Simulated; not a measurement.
# PtSe2 (1T monolayer type, one sheet): Wannier functions and tight-binding models, part 2 of 4

Aim: build maximally localised Wannier functions for PtSe2 (1T monolayer type, one sheet) from several sets of trial orbitals, and check spreads and centres, and how well the models interpolate the bands. The runs, in order: PBE, anion s p, 6×6×1; PBE, anion s p, 12×12×1; PBE, anion p, 6×6×1; PBE, metal d and anion p, 6×6×1; PBE, metal d and anion p, disentangled, 6×6×1; PBE, metal d, 6×6×1; r2SCAN, anion s p, 6×6×1; r2SCAN, metal d, 6×6×1; PBE with spin-orbit coupling, anion s p, 6×6×1; PBE with spin-orbit coupling, anion p, 6×6×1 (level, trial orbitals, Wannier mesh).

Plane waves, PAW; one sheet in a cell with vacuum, so ε is a mean over the cell's height; no spin-orbit coupling unless a run is so named. Earlier steps stand in the parts before.

## 4. PBE, anion p, 6×6×1

Contents of input.yaml:

```yaml
crystal:
  lattice:
    - [3.7027862523, 0.0, 0.0]
    - [-1.8513931261, 3.2067069593, 0.0]
    - [0.0, 0.0, 30.0620632936]
  atoms:
    - { symbol: Pt, position: [0.0, 0.0, 0.2993806484] }
    - { symbol: Se, position: [0.3333333333, 0.6666666667, 0.3432360092] }
    - { symbol: Se, position: [0.6666666667, 0.3333333333, 0.2555252876] }
  periodic: [true, true, false]
kpoints:
  mp_grid: { grid: [6, 6, 1] }
  band_path:
    path:
      - [0, 0, 0]
      - [0.5, 0, 0]
      - [0.3333333333333, 0.3333333333333, 0]
      - [0, 0, 0]
    npoints: 10
hamiltonian:
  xc: pbe
scf:
  occupations: { method: fixed }
  n_extra_bands: 6
output:
  forces: false
  stress: false
  eigenvalues: true
  wannier:
    kmesh: [6, 6, 1]
    projections: [{ species: Se, l: p, shell: 4 }]
    minimise: true
    write_hr: true
    conv_tol: 1.0e-08
    max_iter: 3000
  write_density: true
  write_potential: true
  elf: true
  volumetric_format: npy
```

Launch:

```sh
$ dft run input.yaml --threads 4 --pin off --max-ram 5529MiB --backend cpu --events-out ev --progress --plain --runs-dir out
```

What it wrote:

```text
Warning: RAYON_NUM_THREADS=4 ignored (pool sized by the plan → 4); use --threads N
scf.n_extra_bands = 6 over 25 filled bands (N_el = 50.0): the run solves 31 bands
Engine: dft, aarch64-unknown-linux-gnu
Pseudopotentials: kind: paw
Pseudopotential: Pt, paw, valence charge 18, recommended cutoff 420 eV (normal), Pt.paw
Pseudopotential: Se, paw, valence charge 16, recommended cutoff 420 eV (normal), Se.paw
Functional definition: PBE
  parameter kappa = 0.804
  parameter beta = 0.06672455060314922
  exchange = pbe_x(kappa = kappa, mu = beta*pi^2/3)
  correlation = pbe_c(beta = beta)
Crystal: 3 atoms, lattice volume = 356.949 Å³
Basis set: ecut = 420 eV, 7025 PW (Γ)
Bands: 31, of which v1, the nominal top of the filled ones, is band 25 counted from 1 (24 counted from 0)
Symmetry: 12 space group operations
Space group: P-3m1 (ITA 164), of the structure as read, at distance tolerance 7.1e-5 Å
k-points: 7 of 36
Non-local potential: Pt, projectors of the file, l = 0: 3, l = 1: 2, l = 2: 2, l = 3: 1
Non-local potential: Se, projectors of the file, l = 0: 2, l = 1: 2, l = 2: 3, l = 3: 1
PAW form: soft (Blöchl's): semilocal exchange-correlation on the pseudo side does not see the compensation charge
PAW one-centre angular grid: Pt, 590 points (default); XC on 64 Gauss nodes
PAW one-centre angular grid: Se, 590 points (default); XC on 64 Gauss nodes
Initial density: superposition of atomic densities (neutral atoms: chi_scale 0, normalization atom), corrected by the library's trained network
Initial wavefunctions: pseudopotential atomic-orbital guess
Functional: x = pbe(κ = 0.804, μ = 0.2195149727645171), c = pbe(β = 0.06672455060314922)
SCF iter   1: F=—  HF=-23462.352364 eV  |F-HF|=—  |Δ(HF+E_count)|=         —  Δρ=1.43e-3  dr2=7.44e-3  ethr=1.77e-3  ⟨swp⟩=6.4  Hψ=902  notcnv=0  defer=28
preconditioner: auto → Resta (q_TF=auto, 1.966 Å⁻¹)  ε∞=1.9  [insulator: Δε(μ)=1.666 eV  Ē_g=9.910 eV  n_scr=24 (ndim 8)  ℏωp=9.2 eV  f_vac=0.791  ε∞_Penn≈1.9  vacuum switching on, ρ_ref=7.1e-3 e/Å³]
SCF iter   2: F=—  HF=-23462.345802 eV  |F-HF|=—  |Δ(HF+E_count)|=   6.56e-3  Δρ=9.27e-4  dr2=5.37e-3  ethr=1.49e-5  ⟨swp⟩=4.0  Hψ=622  notcnv=0  defer=28
SCF iter   3: F=—  HF=-23462.345054 eV  |F-HF|=—  |Δ(HF+E_count)|=   7.48e-4  Δρ=4.22e-4  dr2=4.11e-4  ethr=1.07e-5  ⟨swp⟩=2.7  Hψ=295  notcnv=0  defer=28
SCF iter   4: F=—  HF=-23462.345257 eV  |F-HF|=—  |Δ(HF+E_count)|=   2.03e-4  Δρ=8.77e-5  dr2=1.56e-5  ethr=8.23e-7  ⟨swp⟩=3.0  Hψ=367  notcnv=0  defer=28
SCF iter   5: F=—  HF=-23462.345375 eV  |F-HF|=—  |Δ(HF+E_count)|=   1.19e-4  Δρ=2.54e-5  dr2=1.34e-6  ethr=3.12e-8  ⟨swp⟩=3.9  Hψ=473  notcnv=0  defer=28
SCF iter   6: F=—  HF=-23462.345377 eV  |F-HF|=—  |Δ(HF+E_count)|=   2.31e-6  Δρ=5.13e-6  dr2=2.21e-7  ethr=2.68e-9  ⟨swp⟩=3.9  Hψ=503  notcnv=0  defer=28
SCF iter   7: F=-23462.345378 eV  HF=-23462.345378 eV  |F-HF|=2.10e-8  |Δ(HF+E_count)|=   1.19e-7  Δρ=1.34e-6  dr2=9.48e-9  ethr=2.00e-10  ⟨swp⟩=19.7  Hψ=1274  notcnv=0
SCF 1 converged in 7 iterations: F = -23462.345378 eV  dr2 = 9.48e-9
NSCF: frozen V_eff on 31 k-points
NSCF: frozen V_eff on 10 k-points
the Wannier pass solved 10 of the 36 points of its mesh, and has the states at the others by symmetry: states obtained by the crystal's operations at points that were solved too leave a residual of 3.75e-13 eV (read by the count's bands and the next), within 6.67e-6 eV
NSCF: frozen V_eff on 10 k-points
the Wannier pass solved 10 of the 36 points of its mesh, and has the states at the others by symmetry: states obtained by the crystal's operations at points that were solved too leave a residual of 5.70e-13 eV (read by the count's bands and the next), within 6.67e-6 eV
WARN: The output density's exchange-correlation potential varies sharply where the density is thin. Do not read a vacuum level from v_tot or v_xc, or from such a field of the output density. On a cell that repeats whose density bears no net charge and no dipole along the vacuum's axis use v_es (v_loc + v_h of the components); under efield.dipole_correction with no amplitude use v_es + v_field, which holds any external_charges[].barrier, or the levels of the report's work_function block, which leave it out; under a non-zero efield.amplitude the vacuum is tilted and has no level; on a cell that repeats and bears such a dipole with no correction it is tilted too, and efield.dipole_correction with no amplitude gives each side of its ramp a level where efield: is served; in a cell that repeats whose density bears a net charge (total_charge, or a fill off its count) it is curved and has none; of a slab under crystal.periodic whose density bears no net charge use v_es, which has a level on each side, short of where the two are joined; of another it falls or rises all the way out and has none; of a slab beside external_charges read slab_vacuum_level instead, which it has where they leave it neutral. The grid or the basis barely resolves most such structure, and the values can differ between equally converged runs; as a rule a tighter scf.convergence.dr2_threshold does not remove it. Where the density itself ripples (under the LDA too) a higher basis.ecutwfc lessens it. The files hold the spikes' plane waves up to the density's cutoff. Files: v_tot_of_output_density and the like, and their columns of v_z.tsv (output.write_potential); v_xc_of_output_density and the like, and their columns of v_comp_z.tsv (output.write_potential_components). Measured: with its Gaussian average of σ = 0.25 Å subtracted twice, the exchange-correlation potential is over 0.1 eV at 1541 of the grid points where the equally averaged density (valence and model cores) is under 1e-3 e/Å³, and 0.820 eV at the most among them, at an averaged density of 4.1e-4 e/Å³. The input density's (outcome.potential() and, of a run that writes arrays, v_tot and v_xc) is over 0.1 eV, so measured, at 1543 points of its own thin density, 0.823 eV at the most. See output.write_potential in the manual, Limitations
SCF converged after 7 iterations
Free energy (F): -23462.345378 eV
Harris-Foulkes:  -23462.345378 eV  (|F-HF|=2.10e-8)
Internal energy: -23462.345378 eV  (E = F + TS)
E sigma→0 (E₀):  -23462.345378 eV
Fermi energy:    -5.666704 eV
--- Per-component energies (eV) ---
  E_band       = -1847.937922
  E_kinetic    = 873.768915
  E_local      = -124508.269049  (includes V_loc(G=0)·N_el)
  E_nonlocal   = -991.007140
  E_hartree    = 61564.690305
  E_xc         = -469.988416
  E_vxc        = -498.891703  (∫ρ·V_xc dr)
  E_paw        = -13277.670798  (= ΣΔE_a)
  E_vpaw       = 147.099113  (= ΣTr[D̂ρ^β])
  E_aug_tail   = -0.000980  (compensation charges beyond the density's cutoff)
  E_ewald      = 53346.131785
  E_smearing   = -0.000000  (= −TS)
  E_closure    = -0.000000  (closes the sum)
  Σ components = -23462.345378   (vs F -23462.345378, Δ=0.00e0)
--- Band table (eV; the first three rows and the last of 7) ---
  k-point 0: bands = ["-104.1446", "-58.3703", "-58.3703", "-58.3170", "-53.0388", "-53.0388", "-53.0371", "-53.0371", "-53.0037", "-53.0037", "-53.0008", "-53.0008", "-52.9888", "-52.9883", "-19.7487", "-17.9487", "-10.8432", "-10.8018", "-10.8018", "-8.5654", "-8.5654", "-6.9588", "-6.3307", "-5.6667", "-5.6667", "-2.6708", "-2.6708", "-1.1343 (-1.1344°)", "-0.4555 (-0.4583°)", "-0.0704", "0.2149"]
  k-point 1: bands = ["-104.1446", "-58.3730", "-58.3710", "-58.3168", "-53.0386", "-53.0385", "-53.0375", "-53.0371", "-53.0034", "-53.0031", "-53.0014", "-53.0009", "-52.9887", "-52.9883", "-19.4537", "-17.9663", "-10.8410", "-10.6359", "-10.5496", "-9.0558", "-8.7330", "-7.6574", "-5.9414", "-5.8639", "-5.7345", "-4.0134", "-2.9961", "-0.3403 (-0.3409°)", "-0.0406 (-0.0440°)", "0.6574", "0.7995"]
  k-point 2: bands = ["-104.1445", "-58.3784", "-58.3725", "-58.3164", "-53.0384", "-53.0381", "-53.0378", "-53.0371", "-53.0028", "-53.0027", "-53.0020", "-53.0013", "-52.9884", "-52.9883", "-18.7452", "-18.0144", "-11.1025", "-10.3976", "-10.2965", "-9.5865", "-8.6492", "-7.9941", "-7.0729", "-6.5082", "-6.2761", "-3.8553", "-3.0474", "-0.6730", "0.8404 (0.8401°)", "1.0835", "1.5320"]
  k-point 6: bands = ["-104.1444", "-58.3780", "-58.3780", "-58.3162", "-53.0384", "-53.0380", "-53.0380", "-53.0368", "-53.0039", "-53.0019", "-53.0019", "-53.0011", "-52.9882", "-52.9882", "-18.0628", "-18.0628", "-10.9796", "-10.6094", "-10.6094", "-9.1568", "-9.1568", "-8.2222", "-7.9798", "-6.6513", "-6.6513", "-3.8696", "-3.8696", "0.4236", "2.4707", "2.4707", "3.1278"]
  ° read free of the cell's end (the report's vacuum.weakly_bound_levels)
Wannier search: line search 1 of at most 3000: gauge-dependent spread (as the search counts it) 0.3684247 Å², largest recent change 3.1e-2 Å² and fall left 9.4e-6 Å² against conv_tol 1.0e-8 Å², 0 stops escaped
```

Wall time 9.8 s (4 threads of Arm Neoverse V1, shared host); peak memory 0.67 GiB.

wannier.win, as written (k points left out):

```
! dft wannier90 interface
! projections by site (counted from 0) and shell: 1 4P, 2 4P
! states of the run's bands (counted from 1): combinations of 17-27
! their least projectability: 0.6726
num_bands = 6
num_wann  = 6
num_iter  = 2000
conv_tol = 1e-8
conv_window = 5
guiding_centres = true
write_hr = true

begin unit_cell_cart
Ang
  3.7027862523141013  -2.8867467090207126e-11  0.0
  -1.8513931261320506  3.2067069593022217  0.0
  0.0  0.0  30.0620632936
end unit_cell_cart

begin atoms_frac
Pt  0.0  0.0  0.2993806484
Se  0.3333333333333333  0.6666666666666666  0.3432360092
Se  0.6666666666666666  0.3333333333333333  0.2555252876
end atoms_frac

mp_grid = 6 6 1
```

wannier.win names the bands that the functions span: combinations of 17-27 (counted from 1; 25 are filled). Combinations are drawn from entangled bands, so such a model needn't follow any one band.

The head of wannier.spreads.toml:

```toml
omega_i_ang2 = 16.892788803076087
omega_d_ang2 = 0.030145738799494354
omega_od_ang2 = 0.33821398350245785
omega_total_ang2 = 17.26114852537804
least_projectability = 0.6725501066814645
b_vectors_match_mmn = true
n_iter = 37
converged = true
rejected_fitted_steps = 1
```

The functions (centres in Å, on-site energies from the top of the filled bands):

| n | x | y | z | spread (Å²) | on-site (eV) | nearest atoms | distance (Å) |
| --- | --- | --- | --- | --- | --- | --- | --- |
| 1 | 0.001 | 2.138 | 10.348 | 2.685 | -1.893 | Se2 | 0.03 |
| 2 | -0.044 | 2.182 | 10.165 | 2.973 | -2.313 | Se2 | 0.17 |
| 3 | 0.042 | 2.093 | 10.164 | 2.973 | -2.316 | Se2 | 0.17 |
| 4 | 1.852 | 1.069 | 7.652 | 2.685 | -1.893 | Se3 | 0.03 |
| 5 | 1.809 | 1.023 | 7.835 | 2.973 | -2.313 | Se3 | 0.17 |
| 6 | 1.891 | 1.115 | 7.836 | 2.973 | -2.315 | Se3 | 0.17 |

The largest hoppings ⟨m, 0|H|n, R⟩, one of each Hermitian pair (signs follow the phases of the functions):

| m | n | R | distance (Å) | t (eV) |
| --- | --- | --- | --- | --- |
| 3 | 3 | 1 1 0 | 3.70 | 0.799 |
| 6 | 6 | 0 1 0 | 3.70 | 0.794 |
| 5 | 5 | 1 0 0 | 3.70 | 0.704 |
| 2 | 2 | 1 0 0 | 3.70 | 0.692 |
| 2 | 4 | 0 0 0 | 3.34 | -0.621 |
| 5 | 1 | 1 0 0 | 3.34 | 0.621 |
| 1 | 6 | 0 1 0 | 3.33 | -0.605 |
| 3 | 4 | 0 1 0 | 3.33 | -0.603 |
| 1 | 4 | 0 1 0 | 3.44 | 0.562 |
| 1 | 4 | 0 0 0 | 3.44 | 0.558 |
| 4 | 1 | 1 0 0 | 3.44 | 0.557 |
| 4 | 3 | 1 0 0 | 3.31 | 0.530 |
| 1 | 6 | 0 0 0 | 3.31 | 0.523 |
| 6 | 5 | 1 1 0 | 3.58 | 0.488 |

Interpolated bands at the corners of the path, eV from the top of the filled bands:

| point | e1 | e2 | e3 | e4 | e5 | e6 |
| --- | --- | --- | --- | --- | --- | --- |
| Γ | -4.94 | -0.67 | -0.03 | -0.03 | 0.00 | 0.00 |
| M | -6.16 | -3.84 | -1.82 | -1.47 | -0.24 | 0.11 |
| K | -5.32 | -4.24 | -4.24 | -2.32 | -0.60 | -0.60 |
| Γ | -4.94 | -0.67 | -0.03 | -0.03 | 0.00 | 0.00 |

Along the path each interpolated band stays within 0.47, 0.71, 0.71, 0.67, 1.23, 1.58 eV of the nearest computed level, from the lowest band up.

Misses of an eV or more mean that the model does not follow those bands.

## 5. PBE, metal d and anion p, 6×6×1

input.yaml, as its differences from that of step 4:

```diff
@@ -30,3 +30,3 @@
     kmesh: [6, 6, 1]
-    projections: [{ species: Se, l: p, shell: 4 }]
+    projections: [{ species: Pt, l: d, shell: 5 }, { species: Se, l: p, shell: 4 }]
     minimise: true
@@ -35,5 +35 @@
     max_iter: 3000
-  write_density: true
-  write_potential: true
-  elf: true
-  volumetric_format: npy
```

Launch:

```sh
$ dft run input.yaml --threads 4 --pin off --max-ram 5529MiB --backend cpu --events-out ev --progress --plain --runs-dir out
```

What it wrote:

```text
Warning: RAYON_NUM_THREADS=4 ignored (pool sized by the plan → 4); use --threads N
scf.n_extra_bands = 6 over 25 filled bands (N_el = 50.0): the run solves 31 bands
[... 9 set-up lines as earlier in the session ...]
Crystal: 3 atoms, lattice volume = 356.949 Å³
Basis set: ecut = 420 eV, 7025 PW (Γ)
Bands: 31, of which v1, the nominal top of the filled ones, is band 25 counted from 1 (24 counted from 0)
[... 2 set-up lines as earlier in the session ...]
k-points: 7 of 36
[... 8 set-up lines as earlier in the session ...]
SCF iter   1: F=—  HF=-23462.352364 eV  |F-HF|=—  |Δ(HF+E_count)|=         —  Δρ=1.43e-3  dr2=7.44e-3  ethr=1.77e-3  ⟨swp⟩=6.4  Hψ=902  notcnv=0  defer=28
preconditioner: auto → Resta (q_TF=auto, 1.966 Å⁻¹)  ε∞=1.9  [insulator: Δε(μ)=1.666 eV  Ē_g=9.910 eV  n_scr=24 (ndim 8)  ℏωp=9.2 eV  f_vac=0.791  ε∞_Penn≈1.9  vacuum switching on, ρ_ref=7.1e-3 e/Å³]
SCF iter   2: F=—  HF=-23462.345802 eV  |F-HF|=—  |Δ(HF+E_count)|=   6.56e-3  Δρ=9.27e-4  dr2=5.37e-3  ethr=1.49e-5  ⟨swp⟩=4.0  Hψ=622  notcnv=0  defer=28
SCF iter   3: F=—  HF=-23462.345054 eV  |F-HF|=—  |Δ(HF+E_count)|=   7.48e-4  Δρ=4.22e-4  dr2=4.11e-4  ethr=1.07e-5  ⟨swp⟩=2.7  Hψ=295  notcnv=0  defer=28
SCF iter   4: F=—  HF=-23462.345257 eV  |F-HF|=—  |Δ(HF+E_count)|=   2.03e-4  Δρ=8.77e-5  dr2=1.56e-5  ethr=8.23e-7  ⟨swp⟩=3.0  Hψ=367  notcnv=0  defer=28
SCF iter   5: F=—  HF=-23462.345375 eV  |F-HF|=—  |Δ(HF+E_count)|=   1.19e-4  Δρ=2.54e-5  dr2=1.34e-6  ethr=3.12e-8  ⟨swp⟩=3.9  Hψ=473  notcnv=0  defer=28
SCF iter   6: F=—  HF=-23462.345377 eV  |F-HF|=—  |Δ(HF+E_count)|=   2.31e-6  Δρ=5.13e-6  dr2=2.21e-7  ethr=2.68e-9  ⟨swp⟩=3.9  Hψ=503  notcnv=0  defer=28
SCF iter   7: F=-23462.345378 eV  HF=-23462.345378 eV  |F-HF|=2.10e-8  |Δ(HF+E_count)|=   1.19e-7  Δρ=1.34e-6  dr2=9.48e-9  ethr=2.00e-10  ⟨swp⟩=19.7  Hψ=1274  notcnv=0
SCF 1 converged in 7 iterations: F = -23462.345378 eV  dr2 = 9.48e-9
NSCF: frozen V_eff on 31 k-points
NSCF: frozen V_eff on 10 k-points
the Wannier pass solved 10 of the 36 points of its mesh, and has the states at the others by symmetry: states obtained by the crystal's operations at points that were solved too leave a residual of 3.75e-13 eV (read by the count's bands and the next), within 6.67e-6 eV
NSCF: frozen V_eff on 10 k-points
the Wannier pass solved 10 of the 36 points of its mesh, and has the states at the others by symmetry: states obtained by the crystal's operations at points that were solved too leave a residual of 8.23e-13 eV (read by the count's bands and the next), within 6.67e-6 eV
SCF converged after 7 iterations
Free energy (F): -23462.345378 eV
Harris-Foulkes:  -23462.345378 eV  (|F-HF|=2.10e-8)
Internal energy: -23462.345378 eV  (E = F + TS)
E sigma→0 (E₀):  -23462.345378 eV
Fermi energy:    -5.666704 eV
--- Per-component energies (eV) ---
  E_band       = -1847.937922
  E_kinetic    = 873.768915
  E_local      = -124508.269049  (includes V_loc(G=0)·N_el)
  E_nonlocal   = -991.007140
  E_hartree    = 61564.690305
  E_xc         = -469.988416
  E_vxc        = -498.891703  (∫ρ·V_xc dr)
  E_paw        = -13277.670798  (= ΣΔE_a)
  E_vpaw       = 147.099113  (= ΣTr[D̂ρ^β])
  E_aug_tail   = -0.000980  (compensation charges beyond the density's cutoff)
  E_ewald      = 53346.131785
  E_smearing   = -0.000000  (= −TS)
  E_closure    = -0.000000  (closes the sum)
  Σ components = -23462.345378   (vs F -23462.345378, Δ=0.00e0)
--- Band table (eV; the first three rows and the last of 7) ---
  k-point 0: bands = ["-104.1446", "-58.3703", "-58.3703", "-58.3170", "-53.0388", "-53.0388", "-53.0371", "-53.0371", "-53.0037", "-53.0037", "-53.0008", "-53.0008", "-52.9888", "-52.9883", "-19.7487", "-17.9487", "-10.8432", "-10.8018", "-10.8018", "-8.5654", "-8.5654", "-6.9588", "-6.3307", "-5.6667", "-5.6667", "-2.6708", "-2.6708", "-1.1343 (-1.1344°)", "-0.4555 (-0.4583°)", "-0.0704", "0.2149"]
  k-point 1: bands = ["-104.1446", "-58.3730", "-58.3710", "-58.3168", "-53.0386", "-53.0385", "-53.0375", "-53.0371", "-53.0034", "-53.0031", "-53.0014", "-53.0009", "-52.9887", "-52.9883", "-19.4537", "-17.9663", "-10.8410", "-10.6359", "-10.5496", "-9.0558", "-8.7330", "-7.6574", "-5.9414", "-5.8639", "-5.7345", "-4.0134", "-2.9961", "-0.3403 (-0.3409°)", "-0.0406 (-0.0440°)", "0.6574", "0.7995"]
  k-point 2: bands = ["-104.1445", "-58.3784", "-58.3725", "-58.3164", "-53.0384", "-53.0381", "-53.0378", "-53.0371", "-53.0028", "-53.0027", "-53.0020", "-53.0013", "-52.9884", "-52.9883", "-18.7452", "-18.0144", "-11.1025", "-10.3976", "-10.2965", "-9.5865", "-8.6492", "-7.9941", "-7.0729", "-6.5082", "-6.2761", "-3.8553", "-3.0474", "-0.6730", "0.8404 (0.8401°)", "1.0835", "1.5320"]
  k-point 6: bands = ["-104.1444", "-58.3780", "-58.3780", "-58.3162", "-53.0384", "-53.0380", "-53.0380", "-53.0368", "-53.0039", "-53.0019", "-53.0019", "-53.0011", "-52.9882", "-52.9882", "-18.0628", "-18.0628", "-10.9796", "-10.6094", "-10.6094", "-9.1568", "-9.1568", "-8.2222", "-7.9798", "-6.6513", "-6.6513", "-3.8696", "-3.8696", "0.4236", "2.4707", "2.4707", "3.1278"]
  ° read free of the cell's end (the report's vacuum.weakly_bound_levels)
Wannier search: line search 1 of at most 3000: gauge-dependent spread (as the search counts it) 0.9013258 Å², largest recent change 1.9e-1 Å² and fall left 5.1e-5 Å² against conv_tol 1.0e-8 Å², 0 stops escaped
```

Wall time 10 s (4 threads of Arm Neoverse V1, shared host); peak memory 0.64 GiB.

wannier.win names the bands that the functions span: 17-27 (counted from 1; 25 are filled).

The head of wannier.spreads.toml:

```toml
omega_i_ang2 = 17.746999854507635
omega_d_ang2 = 0.010089714334356393
omega_od_ang2 = 0.8900259532329947
omega_total_ang2 = 18.647115522074987
least_projectability = 0.6524962617959807
b_vectors_match_mmn = true
n_iter = 71
converged = true
rejected_fitted_steps = 2
```

The functions (centres in Å, on-site energies from the top of the filled bands):

| n | x | y | z | spread (Å²) | on-site (eV) | nearest atoms | distance (Å) |
| --- | --- | --- | --- | --- | --- | --- | --- |
| 1 | 0.000 | 0.000 | 9.000 | 1.048 | -2.681 | Pt1 | 0.00 |
| 2 | 0.000 | 0.000 | 9.000 | 1.056 | -2.638 | Pt1 | 0.00 |
| 3 | 0.000 | 0.000 | 9.000 | 1.056 | -2.637 | Pt1 | 0.00 |
| 4 | 0.000 | 0.000 | 9.000 | 1.434 | -1.793 | Pt1 | 0.00 |
| 5 | 0.000 | 0.000 | 9.000 | 1.434 | -1.793 | Pt1 | 0.00 |
| 6 | 0.000 | 2.138 | 10.402 | 2.019 | -1.536 | Se2 | 0.08 |
| 7 | -0.046 | 2.188 | 10.206 | 2.145 | -2.026 | Se2 | 0.13 |
| 8 | 0.045 | 2.088 | 10.206 | 2.145 | -2.027 | Se2 | 0.13 |
| 9 | 1.851 | 1.069 | 7.598 | 2.019 | -1.536 | Se3 | 0.08 |
| 10 | 1.800 | 1.024 | 7.794 | 2.146 | -2.025 | Se3 | 0.13 |
| 11 | 1.901 | 1.114 | 7.794 | 2.145 | -2.027 | Se3 | 0.13 |

The largest hoppings ⟨m, 0|H|n, R⟩, one of each Hermitian pair (signs follow the phases of the functions):

| m | n | R | distance (Å) | t (eV) |
| --- | --- | --- | --- | --- |
| 5 | 10 | 0 0 0 | 2.40 | 1.379 |
| 11 | 4 | 1 1 0 | 2.42 | 1.287 |
| 4 | 8 | 0 0 0 | 2.41 | -1.275 |
| 8 | 5 | 1 1 0 | 2.44 | -1.053 |
| 7 | 5 | 0 1 0 | 2.40 | -1.045 |
| 7 | 4 | 0 1 0 | 2.40 | 0.998 |
| 5 | 9 | 0 0 0 | 2.56 | -0.929 |
| 11 | 4 | 1 0 0 | 2.44 | 0.924 |

Interpolated bands at the corners of the path, eV from the top of the filled bands (the lowest 3 left out):

| point | e4 | e5 | e6 | e7 | e8 | e9 | e10 | e11 |
| --- | --- | --- | --- | --- | --- | --- | --- | --- |
| Γ | -2.90 | -2.90 | -1.30 | -0.67 | 0.00 | 0.00 | 2.99 | 2.99 |
| M | -3.84 | -2.34 | -2.33 | -1.97 | -1.82 | -1.47 | 2.44 | 2.73 |
| K | -3.49 | -3.49 | -2.56 | -2.32 | -0.99 | -0.99 | 1.79 | 1.79 |
| Γ | -2.90 | -2.90 | -1.30 | -0.67 | 0.00 | 0.00 | 2.99 | 2.99 |

Along the path each interpolated band stays within 0.01, 0.01, 0.01, 0.01, 0.01, 0.01, 0.01, 0.01, 0.01, 0.06, 0.04 eV of the nearest computed level, from the lowest band up.

(Part 2 of 4 ends here.)
